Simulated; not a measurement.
# C5H10O2 (pivalic acid): CCSD/6-31G(d) (spherical functions)

What is the electronic atomisation energy of C5H10O2 (pivalic acid) at CCSD/6-31G* (spherical functions)? 

Program for the calculation: unnamed code.

31 further runs of the same task are left out: 31 set aside as unsound or not needed. Runs told in other sessions of the task aren't counted.

## 1. The molecule

C5H10O2 has 17 atoms, charge 0, and is taken as a singlet. As SMILES, `CC(C)(C)C(=O)O`. The coordinates come from a PBE0-D4/def2-TZVP relaxation. This is one conformer, not always the lowest.

Bond lengths: C1–C2 1.531 Å, C2–C3 1.522 Å, C2–C4 1.531 Å, C2–C5 1.518 Å, C5–O6 1.201 Å, C5–O7 1.347 Å, C1–H8 1.093 Å, C1–H9 1.093 Å, C1–H10 1.091 Å, C3–H11 1.091 Å, C3–H12 1.093 Å, C3–H13 1.091 Å, C4–H14 1.093 Å, C4–H15 1.091 Å, C4–H16 1.093 Å, O7–H17 0.967 Å. Some angles: C1–C2–C3 110.3°, C1–C2–C4 109.8°, C1–C2–C5 108.7°, C3–C2–C4 110.3°, C3–C2–C5 109.0°, C4–C2–C5 108.8°, C2–C5–O6 125.9°, C2–C5–O7 112.4°, O6–C5–O7 121.7°, C2–C1–H8 109.3°.

## 2. The energy at CCSD/6-31G(d) (spherical functions)

Input file run.yaml:

```yaml
basis:
  gaussian: {orbitals: 6-31G_st_-spherical.json}
crystal:
  periodic: [false, false, false]
  atoms:
    - {symbol: C, position_ang: [0.953960, -0.215420, 1.171820]}
    - {symbol: C, position_ang: [0.048910, -0.106690, -0.058140]}
    - {symbol: C, position_ang: [0.700200, -0.786210, -1.253580]}
    - {symbol: C, position_ang: [-1.310030, -0.745560, 0.239770]}
    - {symbol: C, position_ang: [-0.162110, 1.361470, -0.379850]}
    - {symbol: O, position_ang: [0.135080, 1.907600, -1.407630]}
    - {symbol: O, position_ang: [-0.739280, 2.030750, 0.636640]}
    - {symbol: H, position_ang: [1.125160, -1.269570, 1.403300]}
    - {symbol: H, position_ang: [1.925340, 0.250840, 0.989670]}
    - {symbol: H, position_ang: [0.501090, 0.259740, 2.042720]}
    - {symbol: H, position_ang: [0.073700, -0.706770, -2.143210]}
    - {symbol: H, position_ang: [0.856840, -1.844570, -1.032190]}
    - {symbol: H, position_ang: [1.665020, -0.334150, -1.488050]}
    - {symbol: H, position_ang: [-1.170950, -1.807300, 0.457730]}
    - {symbol: H, position_ang: [-1.790460, -0.277080, 1.099430]}
    - {symbol: H, position_ang: [-1.981440, -0.663720, -0.618530]}
    - {symbol: H, position_ang: [-0.831030, 2.946640, 0.340090]}
correlation: {method: ccsd, frozen_orbitals: {C: 1, H: 0, O: 1}}
accuracy: high
scf: {omitted_lower_state_checks: [cluster_reference, increment]}
```

The basis set 6-31G* is read from a file made from the Basis Set Exchange's data (not shown).

Started as:

```sh
$ dft run run.yaml --threads 1 --pin off --max-ram 3480MiB --events-out events.jsonl --progress --plain --runs-dir runs
```

Standard output (excerpt; [...] marks lines left out):

```text
Warning: RAYON_NUM_THREADS=1 ignored (pool sized by the plan → 1); use --threads N
Functional definition: HF
  name "HF"
[...]
2996 factors; integrals over basis functions are off by at most 3.6e-9 eV
[...]
mean field -9385.51132480 eV, -344.9111794584 hartree, gradient 1.8e-8 eV, S^2 0.000000; 0 other end points of the search recorded, 0 dependent functions left out
7 core orbitals not correlated: weight in the atoms' cores, before any rotation towards them, 1.000 or more for the frozen orbitals, at most 0.000 for the correlated occupied ones
reference -9385.51132480 eV, -344.9111794584 hartree; 21, 21 occupied and 90, 90 virtual orbitals, 2996 factors
second order -27.14668098 eV of doubles, -0.00000000 eV of singles
cycle   1  -27.75142876 eV  change   -6.0e-1 eV  update   1.3e-1
[...]
cycle  20  -28.69107855 eV  change   1.6e-10 eV  update   3.0e-9
Total energy: -9414.20240335 eV, -345.9655571475 hartree
Checks for a lower state left out: cluster_reference, increment
```

Run time: 39 s. Hardware: 1 thread of Intel Xeon Platinum 8559C (Emerald Rapids), shared host; peak memory 1.4 GiB.

## 3. The C atom, same level

Input file in.yaml:

```yaml
crystal:
  periodic: [false, false, false]
  atoms:
    - {symbol: C, position_ang: [0.000000, 0.000000, 0.000000]}
basis:
  gaussian:
    orbitals: 6-31G_st_-spherical.json
correlation:
  method: ccsd
  frozen_orbitals: {C: 1}
magnetization:
  spin_polarized: true
  initial_magnetization: 2
accuracy: high
scf:
  omitted_lower_state_checks: [cluster_reference, increment]
```

The basis set 6-31G* is read from a file made from the Basis Set Exchange's data (not shown).

Run the same way, it converges to -37.75036 Eh (log not shown).

## 4. The H atom: the energy at UHF/6-31G(d) (spherical functions)

Input file molecule.yaml:

```yaml
crystal:
  periodic: [false, false, false]
  atoms:
    - {symbol: H, position_ang: [0.000000, 0.000000, 0.000000]}
basis:
  gaussian: {orbitals: "6-31G*"}
magnetization: {spin_polarized: true, initial_magnetization: 1}
hamiltonian: {xc: hf}
accuracy: high
```

Started as:

```sh
$ dft run molecule.yaml --threads 1 --pin off --max-ram 3480MiB --events-out events.jsonl --progress --plain --runs-dir runs
```

Standard output:

```text
Warning: RAYON_NUM_THREADS=1 ignored (pool sized by the plan → 1); use --threads N
[... 2 set-up lines as earlier in the session ...]
  exchange = exact_x
  correlation = 0
3 factors; integrals over basis functions are off by at most 5.4e-10 eV
mean field evaluation 1: about -13.5385 eV, gradient 1.4e0 eV
mean field evaluation 2: about -13.5385 eV, gradient 1.4e0 eV
mean field evaluation 4: about -13.5577 eV, gradient 3.5e-5 eV
mean field evaluation 8: about -13.5576 eV, gradient 2.4e-12 eV
mean field -13.55760813 eV, -0.4982329092 hartree, gradient 4.4e-8 eV, S^2 0.750000; 0 other end points of the search recorded, 0 dependent functions left out
reference -13.55760813 eV, -0.4982329092 hartree; 1, 0 occupied and 1, 2 virtual orbitals, 3 factors
Total energy: -13.55760813 eV, -0.4982329092 hartree
```

Wall time 0.04 s (1 thread of Intel Xeon Platinum 8559C (Emerald Rapids), shared host).

## 5. The O atom

Input file in.yaml:

```yaml
crystal:
  periodic: [false, false, false]
  atoms:
    - {symbol: O, position_ang: [0.000000, 0.000000, 0.000000]}
basis:
  gaussian:
    orbitals: 6-31G_st_-spherical.json
magnetization:
  spin_polarized: true
  initial_magnetization: 2
correlation:
  method: ccsd
  frozen_orbitals: {O: 1}
accuracy: high
scf:
  omitted_lower_state_checks: [cluster_reference, increment]
```

The basis set 6-31G* is read from a file made from the Basis Set Exchange's data (not shown).

Run the same way, it converges to -74.89391 Eh (log not shown).

## 6. Summary of results

Level: CCSD/6-31G* (spherical functions), 7 core orbitals frozen.

```
                                             quantity          value
                               molecule: total energy  -345.96556 Eh
molecule: correlation energy (7 core orbitals frozen)    -1054.4 mEh
                              molecule: T1 diagnostic          0.012
                                 C atom: total energy   -37.75036 Eh
   C atom: correlation energy (1 core orbital frozen)      -69.8 mEh
            C atom: ⟨S²⟩ of the reference determinant          2.005
                                C atom: T1 diagnostic          0.006
                                 H atom: total energy    -0.49823 Eh
                                         H atom: ⟨S²⟩          0.750
                                 O atom: total energy   -74.89391 Eh
   O atom: correlation energy (1 core orbital frozen)     -110.7 mEh
            O atom: ⟨S²⟩ of the reference determinant          2.006
                                O atom: T1 diagnostic          0.005
                        electronic atomisation energy      66.494 eV
```

What this shows: Taking the molecule apart into free atoms costs 66.49 eV (6416 kJ/mol), before zero-point energy and without spin-orbit coupling.
